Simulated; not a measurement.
# AlRu: a trial structure relaxed

Where does this trial cell of AlRu go when cell and atoms are let free?

Program: an electronic-structure code. Level of theory: DFT PBE, scalar-relativistic, plane waves, PAW. These are calculated values, not measurements.

### Step 1. Starting point

Symmetry: F-43m, No. 216, cubic system. The conventional cell has a = 4.608 Å, b = 4.608 Å, c = 4.608 Å, α = 90.00°, β = 90.00°, γ = 90.00°. Around Al (site symmetry -43m) lie 4 Ru at 2.00 Å. Around Ru (site symmetry -43m) lie 4 Al at 2.00 Å.

As a file:

```
CELL_PARAMETERS angstrom
0.00000 2.30397 2.30397
2.30397 0.00000 2.30397
2.30397 2.30397 0.00000
ATOMIC_POSITIONS crystal
Al 0.25000 0.25000 0.25000
Ru 0.00000 0.00000 0.00000
```

A structure generator made this guess: species swapped into a database cell of TiB (F-43m, No. 216), with Al on the Ti sites and Ru on the B sites. Its size is a rough estimate.

### Step 2. A first look at the guess

The input, input.yaml:

```yaml
crystal:
  lattice:
    - [0.0, 2.30396637, 2.30396637]
    - [2.30396637, 0.0, 2.30396637]
    - [2.30396637, 2.30396637, 0.0]
  atoms:
    - { symbol: Al, position: [0.25, 0.25, 0.25] }
    - { symbol: Ru, position: [0.0, 0.0, 0.0] }
basis:
  ecutwfc: 420
kpoints:
  mp_grid: { grid: [6, 6, 6] }
hamiltonian:
  xc: pbe
scf:
  occupations: { method: gaussian, width: 0.1 }
  lower_state_search: "off"
output:
  forces: true
  stress: true
  eigenvalues: true
```

On the command line:

```sh
$ dft run input.yaml --threads 1 --pin off --max-ram 2560MiB --backend cpu --events-out ev --progress --plain --runs-dir out
```

The log of the run, shortened:

```text
Warning: RAYON_NUM_THREADS=1 ignored (pool sized by the plan → 1); use --threads N
[...]
Pseudopotentials: kind: paw
Pseudopotential: Al, paw, valence charge 3, recommended cutoff 420 eV (normal), Al.paw
Pseudopotential: Ru, paw, valence charge 16, recommended cutoff 420 eV (normal), Ru.paw
Functional definition: PBE
[...]
Crystal: 2 atoms, lattice volume = 24.460 Å³
Basis set: ecut = 420 eV, 531 PW (Γ), exchange–correlation on 48×48×48 points (8 copies of the dense FFT grid, shifted against one another)
Bands: 14, of which v1, the nominal top of the filled ones, is band 10 counted from 1 (9 counted from 0)
Symmetry: 24 space group operations
Space group: F-43m (ITA 216), of the structure as read, at distance tolerance 2.9e-5 Å
k-points: 16 of 216 (time reversal used)
[...]
SCF iter   1: F=—  HF=-6409.637064 eV  |F-HF|=—  |Δ(HF+E_count)|=         —  Δρ=1.92e-2  dr2=1.01e-1  ethr=1.77e-3  ⟨swp⟩=5.7  Hψ=1359  notcnv=0
[...]
SCF iter   6: F=-6409.623768 eV  HF=-6409.623768 eV  |F-HF|=1.13e-8  |Δ(HF+E_count)|=   1.06e-7  Δρ=1.02e-5  dr2=1.87e-8  ethr=5.26e-10  ⟨swp⟩=4.1  Hψ=1048  notcnv=0
[...]
SCF converged after 6 iterations
Free energy (F): -6409.623768 eV
[...]
E sigma→0 (E₀):  -6409.615081 eV
Entropy (-TS):   -0.017375 eV (-8.687 meV/atom)
Fermi energy:    17.468041 eV
[...]
--- Forces (eV/Å), atoms counted from 1 ---
  atom   1  Al     0.00000000    -0.00000000     0.00000000
  atom   2  Ru    -0.00000000     0.00000000    -0.00000000
[...]
--- Stress (GPa, compression-positive) ---
      126.328844       0.000000      -0.000000
       -0.000000     126.328844       0.000000
       -0.000000       0.000000     126.328844
  P = ⅓ Tr σ = 126.3288 GPa (1263.288 kbar)
--- Band table (eV; the first three rows and the last of 16) ---
  k-point 0: bands = ["-53.8315", "-24.1044", "-24.1044", "-24.1044", "8.3259", "14.1214", "14.1214", "14.1214", "15.9216", "15.9216", "27.9825", "27.9825", "27.9825", "30.3915"]
[...]
```

Run time: 2.1 s. Hardware: 1 thread of Intel Xeon at 2.50GHz (Skylake/Cascade Lake), shared host; peak memory 0.29 GiB.

From the probe: pressure 126.3 GPa, largest force 0.00 eV/Å, gap on this mesh none (metal). A guess like this is first relaxed loosely on the coarse mesh.

### Step 3. A loose first relaxation

input.yaml, as its differences from that of step 2:

```diff
@@ -21 +21,6 @@
   eigenvalues: true
+relax:
+  adjacent_minimum: "off"
+  f_tol: 0.04
+  max_steps: 70
+  cell: { stress_tol: 0.4 }
```

On the command line:

```sh
$ dft run input.yaml --threads 1 --pin off --max-ram 2560MiB --backend cpu --events-out ev --progress --plain --runs-dir out
```

The log of the run:

```text
Warning: RAYON_NUM_THREADS=1 ignored (pool sized by the plan → 1); use --threads N
Engine: dft, x86_64-unknown-linux-gnu
[... 4 set-up lines as earlier in the session ...]
  parameter kappa = 0.804
  parameter beta = 0.06672455060314922
  exchange = pbe_x(kappa = kappa, mu = beta*pi^2/3)
  correlation = pbe_c(beta = beta)
Crystal: 2 atoms, lattice volume = 24.460 Å³
Basis set: ecut = 420 eV, 531 PW (Γ), exchange–correlation on 48×48×48 points (8 copies of the dense FFT grid, shifted against one another)
Bands: 14, of which v1, the nominal top of the filled ones, is band 10 counted from 1 (9 counted from 0)
[... 2 set-up lines as earlier in the session ...]
k-points: 16 of 216 (time reversal used)
Non-local potential: Al, projectors of the file, l = 0: 2, l = 1: 2, l = 2: 1
Non-local potential: Ru, projectors of the file, l = 0: 3, l = 1: 2, l = 2: 2, l = 3: 1
PAW form: soft (Blöchl's): semilocal exchange-correlation on the pseudo side does not see the compensation charge
PAW one-centre angular grid: Al, 110 points (default); XC on 64 Gauss nodes
PAW one-centre angular grid: Ru, 590 points (default); XC on 64 Gauss nodes
Initial density: superposition of atomic densities (neutral atoms: chi_scale 0, normalization atom), corrected by the library's trained network
Initial wavefunctions: pseudopotential atomic-orbital guess
Functional: x = pbe(κ = 0.804, μ = 0.2195149727645171), c = pbe(β = 0.06672455060314922)
SCF iter   1: F=—  HF=-6409.637064 eV  |F-HF|=—  |Δ(HF+E_count)|=         —  Δρ=1.92e-2  dr2=1.01e-1  ethr=1.77e-3  ⟨swp⟩=5.7  Hψ=1359  notcnv=0
preconditioner: auto → none  [metal: Δε(μ)=0.044 eV  Ē_g=10.112 eV  σ=0.100 eV  W_gap=0.24  n_scr=8 (ndim 8)  ℏωp=24.9 eV  f_vac=0.000  D(μ)=3.46/eV (n_scr^D=58)  sad-step TF]
SCF iter   2: F=—  HF=-6409.636170 eV  |F-HF|=—  |Δ(HF+E_count)|=   8.94e-4  Δρ=1.13e-2  dr2=3.70e-2  ethr=5.33e-4  ⟨swp⟩=1.0  Hψ=352  notcnv=0
SCF iter   3: F=—  HF=-6409.623869 eV  |F-HF|=—  |Δ(HF+E_count)|=   1.23e-2  Δρ=1.04e-3  dr2=3.16e-4  ethr=1.95e-4  ⟨swp⟩=2.0  Hψ=347  notcnv=0
SCF iter   4: F=—  HF=-6409.623800 eV  |F-HF|=—  |Δ(HF+E_count)|=   6.96e-5  Δρ=3.48e-4  dr2=2.37e-5  ethr=1.66e-6  ⟨swp⟩=2.1  Hψ=377  notcnv=0
SCF iter   5: F=—  HF=-6409.623768 eV  |F-HF|=—  |Δ(HF+E_count)|=   3.19e-5  Δρ=1.01e-4  dr2=1.88e-6  ethr=1.25e-7  ⟨swp⟩=2.2  Hψ=380  notcnv=0
SCF iter   6: F=-6409.623768 eV  HF=-6409.623768 eV  |F-HF|=1.13e-8  |Δ(HF+E_count)|=   1.06e-7  Δρ=1.02e-5  dr2=1.87e-8  ethr=5.26e-10  ⟨swp⟩=4.1  Hψ=1048  notcnv=0
SCF 1 converged in 6 iterations: F = -6409.623768 eV  dr2 = 1.87e-8
relax step   1: F+E_penalty+E_count = -6409.62376779 eV  Δ(F+E_penalty+E_count) = +0.000e0 eV  max|allowed force component| = 1.897e-16 eV/Å  Δτ_max = 0.0000 Å  P = +126.329 GPa  Ω = 24.460 Å³  (6 SCF iters, dr2 threshold 1.00e-7 eV, accepted)
Crystal: 2 atoms, lattice volume = 28.264 Å³
Basis set: ecut = 420 eV, 537 PW (Γ), exchange–correlation on 48×48×48 points (8 copies of the dense FFT grid, shifted against one another)
Initial density: handed on by an earlier stage of this run
Initial wavefunctions: those handed on with the density
iter 1 solved again at ethr=2.84e-4 eV; its pass at ethr=3.10e-3 eV (dr2=5.40e-2 eV) is discarded
SCF iter   1: F=—  HF=-6411.891504 eV  |F-HF|=—  |Δ(HF+E_count)|=         —  Δρ=1.20e-2  dr2=5.36e-2  ethr=2.84e-4  ⟨swp⟩=1.9  Hψ=1517  notcnv=0
preconditioner: auto → none  [metal: Δε(μ)=0.033 eV  Ē_g=8.928 eV  σ=0.100 eV  W_gap=0.18  n_scr=8 (ndim 8)  ℏωp=23.2 eV  f_vac=0.000  D(μ)=4.18/eV (n_scr^D=58)]
SCF iter   2: F=—  HF=-6411.877237 eV  |F-HF|=—  |Δ(HF+E_count)|=   1.43e-2  Δρ=4.17e-3  dr2=5.38e-3  ethr=2.82e-4  ⟨swp⟩=2.3  Hψ=304  notcnv=0
SCF iter   3: F=—  HF=-6411.875075 eV  |F-HF|=—  |Δ(HF+E_count)|=   2.16e-3  Δρ=6.99e-4  dr2=1.37e-4  ethr=2.83e-5  ⟨swp⟩=2.1  Hψ=301  notcnv=0
SCF iter   4: F=—  HF=-6411.874984 eV  |F-HF|=—  |Δ(HF+E_count)|=   9.11e-5  Δρ=8.18e-5  dr2=1.02e-6  ethr=7.19e-7  ⟨swp⟩=2.4  Hψ=315  notcnv=0
iter 5 did not close the SCF: its close was put off for the readings that it lacked (scf_convergence_deferred on its scf_iter line)
SCF iter   5: F=-6411.874984 eV  HF=-6411.874984 eV  |F-HF|=1.15e-9  |Δ(HF+E_count)|=   2.55e-7  Δρ=7.02e-6  dr2=6.81e-9  ethr=5.37e-9  ⟨swp⟩=2.6  Hψ=356  notcnv=0
SCF iter   6: F=-6411.874984 eV  HF=-6411.874984 eV  |F-HF|=5.09e-11  |Δ(HF+E_count)|=  9.08e-10  Δρ=8.38e-7  dr2=1.51e-10  ethr=3.58e-11  ⟨swp⟩=2.0  Hψ=657  notcnv=0
SCF 2 converged in 6 iterations: F = -6411.874984 eV  dr2 = 1.51e-10
relax step   2: F+E_penalty+E_count = -6411.87498392 eV  Δ(F+E_penalty+E_count) = -2.251e0 eV  max|allowed force component| = 1.394e-16 eV/Å  Δτ_max = 0.0000 Å  P = +68.911 GPa  Ω = 28.264 Å³  energy of the carried Pulay correction = -1.942e-3 eV  (6 SCF iters, dr2 threshold 2.00e-7 eV, accepted)
Crystal: 2 atoms, lattice volume = 32.389 Å³
Basis set: ecut = 420 eV, 609 PW (Γ), exchange–correlation on 48×48×48 points (8 copies of the dense FFT grid, shifted against one another)
iter 1 solved again at ethr=1.24e-4 eV; its pass at ethr=3.10e-3 eV (dr2=2.36e-2 eV) is discarded
SCF iter   1: F=—  HF=-6413.153303 eV  |F-HF|=—  |Δ(HF+E_count)|=         —  Δρ=7.37e-3  dr2=2.34e-2  ethr=1.24e-4  ⟨swp⟩=2.0  Hψ=1479  notcnv=0
preconditioner: auto → Kerker (q_TF=auto, 2.496 Å⁻¹)  [metal: Δε(μ)=0.014 eV  Ē_g=7.882 eV  σ=0.100 eV  W_gap=0.08  n_scr=14 (ndim 8)  ℏωp=21.6 eV  f_vac=0.000  D(μ)=5.14/eV (n_scr^D=64)]
SCF iter   2: F=—  HF=-6413.148306 eV  |F-HF|=—  |Δ(HF+E_count)|=   5.00e-3  Δρ=4.25e-3  dr2=8.11e-3  ethr=1.23e-4  ⟨swp⟩=1.0  Hψ=224  notcnv=0
SCF iter   3: F=—  HF=-6413.146264 eV  |F-HF|=—  |Δ(HF+E_count)|=   2.04e-3  Δρ=8.58e-4  dr2=2.33e-4  ethr=4.27e-5  ⟨swp⟩=2.4  Hψ=309  notcnv=0
SCF iter   4: F=—  HF=-6413.146298 eV  |F-HF|=—  |Δ(HF+E_count)|=   3.39e-5  Δρ=1.54e-4  dr2=9.08e-6  ethr=1.23e-6  ⟨swp⟩=2.1  Hψ=364  notcnv=0
SCF iter   5: F=—  HF=-6413.146228 eV  |F-HF|=—  |Δ(HF+E_count)|=   6.97e-5  Δρ=4.95e-5  dr2=1.06e-6  ethr=4.78e-8  ⟨swp⟩=2.9  Hψ=316  notcnv=0
SCF iter   6: F=-6413.146228 eV  HF=-6413.146228 eV  |F-HF|=2.19e-8  |Δ(HF+E_count)|=   6.64e-8  Δρ=1.01e-5  dr2=3.94e-8  ethr=1.05e-9  ⟨swp⟩=5.0  Hψ=971  notcnv=0
SCF 3 converged in 6 iterations: F = -6413.146228 eV  dr2 = 3.94e-8
relax step   3: F+E_penalty+E_count = -6413.14622793 eV  Δ(F+E_penalty+E_count) = -1.271e0 eV  max|allowed force component| = 6.939e-17 eV/Å  Δτ_max = 0.0000 Å  P = +33.149 GPa  Ω = 32.389 Å³  energy of the carried Pulay correction = -3.758e-3 eV  (6 SCF iters, dr2 threshold 2.00e-7 eV, accepted)
[... 11 lines left out ...]
relax step   4: F+E_penalty+E_count = -6413.72681261 eV  Δ(F+E_penalty+E_count) = -5.806e-1 eV  max|allowed force component| = 2.313e-17 eV/Å  Δτ_max = 0.0000 Å  P = +9.026 GPa  Ω = 37.018 Å³  energy of the carried Pulay correction = -5.511e-3 eV  (6 SCF iters, dr2 threshold 2.00e-7 eV, accepted)
[... 12 lines left out ...]
relax step   5: F+E_penalty+E_count = -6413.78975304 eV  Δ(F+E_penalty+E_count) = -6.294e-2 eV  max|allowed force component| = 1.388e-17 eV/Å  Δτ_max = 0.0000 Å  P = +0.936 GPa  Ω = 39.106 Å³  energy of the carried Pulay correction = -6.221e-3 eV  (6 SCF iters, dr2 threshold 2.00e-7 eV, accepted)
[... 12 lines left out ...]
relax step   6: F+E_penalty+E_count = -6413.79042892 eV  Δ(F+E_penalty+E_count) = -6.759e-4 eV  max|allowed force component| = 2.544e-17 eV/Å  Δτ_max = 0.0000 Å  P = +0.014 GPa  Ω = 39.363 Å³  energy of the carried Pulay correction = -6.305e-3 eV  (6 SCF iters, dr2 threshold 2.00e-7 eV, accepted)
[... 11 lines left out ...]
relax step   7: F+E_penalty+E_count = -6413.94866639 eV  Δ(F+E_penalty+E_count) = -1.582e-1 eV  max|allowed force component| = 1.156e-17 eV/Å  Δτ_max = 0.0000 Å  P = +5.889 GPa  Ω = 39.363 Å³  stress off target by 5.89e0 GPa  SCF on the basis re-selected at this cell (its energy is not comparable with the rows above)  (6 SCF iters)
[... 13 lines left out ...]
relax step   8: F+E_penalty+E_count = -6413.98883224 eV  Δ(F+E_penalty+E_count) = -4.017e-2 eV  max|allowed force component| = 2.776e-17 eV/Å  Δτ_max = 0.0000 Å  P = +2.044 GPa  Ω = 41.037 Å³  energy of the carried Pulay correction = -6.188e-4 eV  (6 SCF iters, dr2 threshold 2.00e-7 eV, accepted)
[... 12 lines left out ...]
relax step   9: F+E_penalty+E_count = -6413.99481917 eV  Δ(F+E_penalty+E_count) = -5.987e-3 eV  max|allowed force component| = 3.007e-17 eV/Å  Δτ_max = 0.0000 Å  P = -0.065 GPa  Ω = 42.122 Å³  energy of the carried Pulay correction = -1.177e-3 eV  (6 SCF iters, dr2 threshold 2.00e-7 eV, accepted)
iter 1 solved again at ethr=3.62e-7 eV; its pass at ethr=3.10e-3 eV (dr2=6.88e-5 eV) is discarded
SCF iter   1: F=—  HF=-6413.995684 eV  |F-HF|=—  |Δ(HF+E_count)|=         —  Δρ=1.43e-4  dr2=8.46e-7  ethr=3.62e-7  ⟨swp⟩=3.0  Hψ=1776  notcnv=0
preconditioner: auto → Kerker (q_TF=auto, 2.389 Å⁻¹)  [metal: Δε(μ)=0.024 eV  Ē_g=6.322 eV  σ=0.100 eV  W_gap=0.13  n_scr=14 (ndim 8)  ℏωp=19.0 eV  f_vac=0.000  D(μ)=7.26/eV (n_scr^D=136)]
SCF iter   2: F=—  HF=-6413.995675 eV  |F-HF|=—  |Δ(HF+E_count)|=   9.17e-6  Δρ=7.27e-5  dr2=1.82e-7  ethr=4.45e-9  ⟨swp⟩=2.4  Hψ=370  notcnv=0
SCF iter   3: F=—  HF=-6413.995687 eV  |F-HF|=—  |Δ(HF+E_count)|=   1.20e-5  Δρ=5.41e-6  dr2=2.30e-9  ethr=9.56e-10  ⟨swp⟩=2.1  Hψ=360  notcnv=0
iter 4 did not close the SCF: its close was put off for the readings that it lacked (scf_convergence_deferred on its scf_iter line)
SCF iter   4: F=-6413.995687 eV  HF=-6413.995687 eV  |F-HF|=1.64e-11  |Δ(HF+E_count)|=   3.97e-8  Δρ=3.20e-7  dr2=4.85e-11  ethr=1.21e-11  ⟨swp⟩=2.0  Hψ=317  notcnv=0
iter 5 did not close the SCF: its close was put off for the readings that it lacked (scf_convergence_deferred on its scf_iter line)
SCF iter   5: F=-6413.995687 eV  HF=-6413.995687 eV  |F-HF|=0.00e0  |Δ(HF+E_count)|=  6.37e-12  Δρ=1.00e-7  dr2=6.12e-12  ethr=1.00e-12  ⟨swp⟩=1.8  Hψ=236  notcnv=0
iter 6 did not close the SCF: its close was put off for the readings that it lacked (scf_convergence_deferred on its scf_iter line)
SCF iter   6: F=-6413.995687 eV  HF=-6413.995687 eV  |F-HF|=9.09e-13  |Δ(HF+E_count)|=    0.00e0  Δρ=2.99e-8  dr2=4.87e-13  ethr=1.00e-12  ⟨swp⟩=1.0  Hψ=224  notcnv=0
iter 7 did not close the SCF: its close was put off for the readings that it lacked (scf_convergence_deferred on its scf_iter line)
SCF iter   7: F=-6413.995687 eV  HF=-6413.995687 eV  |F-HF|=1.82e-12  |Δ(HF+E_count)|=  9.09e-13  Δρ=1.29e-8  dr2=8.64e-14  ethr=1.00e-12  ⟨swp⟩=1.0  Hψ=224  notcnv=0
SCF iter   8: F=-6413.995687 eV  HF=-6413.995687 eV  |F-HF|=9.09e-13  |Δ(HF+E_count)|=  9.09e-13  Δρ=2.34e-9  dr2=2.50e-15  ethr=1.00e-12  ⟨swp⟩=1.2  Hψ=516  notcnv=0
SCF 10 converged in 8 iterations: F = -6413.995687 eV  dr2 = 2.50e-15
relax step  10: F+E_penalty+E_count = -6413.99568701 eV  Δ(F+E_penalty+E_count) = -8.678e-4 eV  max|allowed force component| = 2.082e-17 eV/Å  Δτ_max = 0.0000 Å  P = -0.101 GPa  Ω = 42.122 Å³  stress off target by 1.01e-1 GPa  SCF on the basis re-selected at this cell (its energy is not comparable with the rows above)  (8 SCF iters)
basis re-selected at this cell: Δ(F+E_penalty+E_count) = -8.678e-4 eV, ΔP = -0.036 GPa vs the last step (what re-selecting the basis moved, of the pressure what is left beyond the Pulay correction that the steps carried, after the strain that the cell walked since its last selection, with what the two solves' SCF thresholds leave and, on support functions, any second-order correction that the steps lacked; it is no measure of the basis error at this ecutwfc). This SCF's stress stands 1.01e-1 GPa from its target on what of the cell is left free (relax.cell.stress_tol is 4.00e-1 GPa) and its largest allowed force component is 2.08e-17 eV/Å (relax.f_tol is 4.00e-2 eV/Å): within both
SCF converged after 8 iterations
Free energy (F): -6413.995687 eV
Harris-Foulkes:  -6413.995687 eV  (|F-HF|=9.09e-13)
Internal energy: -6413.959399 eV  (E = F + TS)
E sigma→0 (E₀):  -6413.977543 eV
Entropy (-TS):   -0.036288 eV (-18.144 meV/atom)
Fermi energy:    8.267602 eV
--- Per-component energies (eV) ---
  E_band       = -251.362383
  E_kinetic    = 540.697718
  E_local      = -2284.737014  (includes V_loc(G=0)·N_el)
  E_nonlocal   = 359.243707
  E_hartree    = 813.790504
  E_xc         = -228.027514
  E_vxc        = -264.888595  (∫ρ·V_xc dr)
  E_paw        = -3930.758633  (= ΣΔE_a)
  E_vpaw       = -229.259032  (= ΣTr[D̂ρ^β])
  E_aug_tail   = -0.000179  (compensation charges beyond the density's cutoff)
  E_ewald      = -1684.167990
  E_smearing   = -0.036288  (= −TS)
  E_closure    = 0.000000  (closes the sum)
  Σ components = -6413.995687   (vs F -6413.995687, Δ=0.00e0)
--- Forces (eV/Å), atoms counted from 1 ---
  atom   1  Al    -0.00000000    -0.00000000    -0.00000000
  atom   2  Ru    -0.00000000    -0.00000000    -0.00000000
  max |Σ_I F_I| component: 3.01e-16 eV/Å
--- Stress (GPa, compression-positive) ---
       -0.100551      -0.000000      -0.000000
       -0.000000      -0.100551      -0.000000
       -0.000000      -0.000000      -0.100551
  P = ⅓ Tr σ = -0.1006 GPa (-1.006 kbar)
--- Band table (eV; the first three rows and the last of 16) ---
  k-point 0: bands = ["-62.8122", "-32.8962", "-32.8962", "-32.8962", "1.6667", "6.5524", "6.5524", "6.5524", "7.8259", "7.8259", "16.7983", "16.7983", "16.7983", "17.6400"]
  k-point 1: bands = ["-62.8120", "-32.9004", "-32.8968", "-32.8968", "2.0705", "6.4247", "6.6702", "6.6702", "7.7931", "7.7931", "13.9775", "16.2506", "16.2506", "17.6395"]
  k-point 2: bands = ["-62.8116", "-32.9089", "-32.8981", "-32.8981", "3.0907", "6.2869", "6.7854", "6.7854", "7.9360", "7.9360", "10.6735", "15.1171", "15.1171", "16.9582"]
  k-point 15: bands = ["-62.8112", "-32.9105", "-32.9049", "-32.9025", "4.6050", "5.8602", "7.1391", "7.5974", "8.0326", "9.0801", "9.1685", "10.6704", "11.6791", "17.8400"]
--- Relaxed structure (8 steps of the walk, 8 accepted, 2 SCFs on fresh bases) ---
  F+E_penalty+E_count = -6413.99568701 eV   max|allowed force component| = 2.082e-17 eV/Å   (the final SCF, on the basis selected at the relaxed cell)
  cell:  # Å, volume = 42.1222 Å³
    - [4.902843823613349e-33, 2.7615968299657814, 2.7615968299657814]
    - [2.7615968299657814, 3.849464798238282e-33, 2.7615968299657814]
    - [2.7615968299657814, 2.7615968299657814, 6.148751304203627e-33]
  atoms:
    - { symbol: Al, position: [0.24999999999999997, 0.24999999999999997, 0.24999999999999997] }
    - { symbol: Ru, position: [-6.957286634775373e-34, 1.1485182817607904e-33, 5.006808279093667e-34] }
```

Run time: 25 s. Hardware: 1 thread of Intel Xeon at 2.50GHz (Skylake/Cascade Lake), shared host; peak memory 0.32 GiB.

The steps of the relaxation:

| step | E - E(step 1) (eV/cell) | largest force component (eV/Å) | pressure (GPa) | volume (Å³) |
| --- | --- | --- | --- | --- |
| 1 | 0.0000 | 0.0000 | 126.33 | 24.46 |
| 2 | -2.2512 | 0.0000 | 68.91 | 28.26 |
| 3 | -3.5225 | 0.0000 | 33.15 | 32.39 |
| 4 | -4.1030 | 0.0000 | 9.03 | 37.02 |
| 5 | -4.1660 | 0.0000 | 0.94 | 39.11 |
| 6 | -4.1667 | 0.0000 | 0.01 | 39.36 |
| 7 | -4.3249 | 0.0000 | 5.89 | 39.36 |
| 8 | -4.3651 | 0.0000 | 2.04 | 41.04 |
| 9 | -4.3711 | 0.0000 | -0.06 | 42.12 |
| 10 | -4.3719 | 0.0000 | -0.10 | 42.12 |

Step 1 is the start. Steps 7, 10 each repeat the geometry before them on a plane-wave basis chosen anew, so the energy can jump there without any move.

Lengths and angles in the start's conventional setting:

|  | before | after | change |
| --- | --- | --- | --- |
| a (Å) | 4.608 | 5.523 | +19.9 % |
| b (Å) | 4.608 | 5.523 | +19.9 % |
| c (Å) | 4.608 | 5.523 | +19.9 % |
| volume (Å³/atom) | 12.23 | 21.06 | +72.2 % |
| shortest distance (Å) | 1.995 | 2.392 | +19.9 % |
| space group (0.01 Å) | F-43m | F-43m | same |

The run keeps the 24 symmetry operations of the start, so it could not have lowered the symmetry.

### Step 4. Spin check on a coarse mesh

The input, input.yaml:

```yaml
crystal:
  lattice:
    - [0.0, 2.76159683, 2.76159683]
    - [2.76159683, 0.0, 2.76159683]
    - [2.76159683, 2.76159683, 0.0]
  atoms:
    - { symbol: Al, position: [0.75, 0.75, 0.75] }
    - { symbol: Ru, position: [0.0, 0.0, 0.0], spin: 1.0 }
basis:
  ecutwfc: 420
kpoints:
  mp_grid: { grid: [6, 6, 6] }
hamiltonian:
  xc: pbe
scf:
  occupations: { method: gaussian, width: 0.1 }
  lower_state_search: "off"
output:
  forces: true
  stress: true
  eigenvalues: true
  populations: true
magnetization:
  spin_polarized: true
```

On the command line:

```sh
$ dft run input.yaml --threads 1 --pin off --max-ram 2560MiB --backend cpu --events-out ev --progress --plain --runs-dir out
```

The log of the run, shortened:

```text
[...]
SCF converged after 13 iterations
Magnetization: 0.7446 μB (9.8723 up, 9.1277 down)
Absolute magnetization: 0.8011 μB (∫|ρ↑−ρ↓|, with the PAW one-centre terms)
Spin contamination: 0.0073 ħ² per cell (⟨S²⟩ above its minimum at these occupations)
Per-site moments (μB) at R_I (Å): [(-0.0011352833311675053, 0.9865403665386124), (0.6125193327066512, 0.9865403665386124)]
Free energy (F): -6414.032125 eV
[...]
E sigma→0 (E₀):  -6414.023563 eV
Entropy (-TS):   -0.017124 eV (-8.562 meV/atom)
Fermi energy:    8.374633 eV
[...]
--- Forces (eV/Å), atoms counted from 1 ---
  atom   1  Al    -0.00000000     0.00000000    -0.00000000
  atom   2  Ru    -0.00000000     0.00000000    -0.00000000
[...]
--- Stress (GPa, compression-positive) ---
        0.448254       0.000000      -0.000000
        0.000000       0.448254       0.000000
       -0.000000       0.000000       0.448254
  P = ⅓ Tr σ = 0.4483 GPa (4.483 kbar)
--- Band table (eV; the first three rows and the last of 32) ---
  k-point 0 ↑: bands = ["-63.0960", "-33.1919", "-33.1919", "-33.1919", "1.6370", "6.3702", "6.3702", "6.3702", "7.5141", "7.5141", "16.7567", "16.7567", "16.7567", "17.6489"]
[...]
--- Löwdin populations: 2 sites ---
  site symbol       q [e]    m [muB]
     0     Al      2.7786    -0.0323
     1     Ru     16.1467     0.7744
  spilling = 0.003933 (of n_electrons = 19.000000)
```

It took 7 s on 1 thread of Intel Xeon at 2.50GHz (Skylake/Cascade Lake), shared host; peak memory 0.32 GiB.

By site:

```tsv
atom	moment in the atom's sphere (μB)	Löwdin electrons
Al1	0.00	2.78
Ru2	0.61	16.15
```

The same cell is solved with trial moments on Ru. The largest site moment that stays is 0.61 μB and the cell's total 0.74 μB. The workflow keeps spin only above 0.25 μB on a site, so spin is kept from here on.

(Continued in part 2 of 2.)
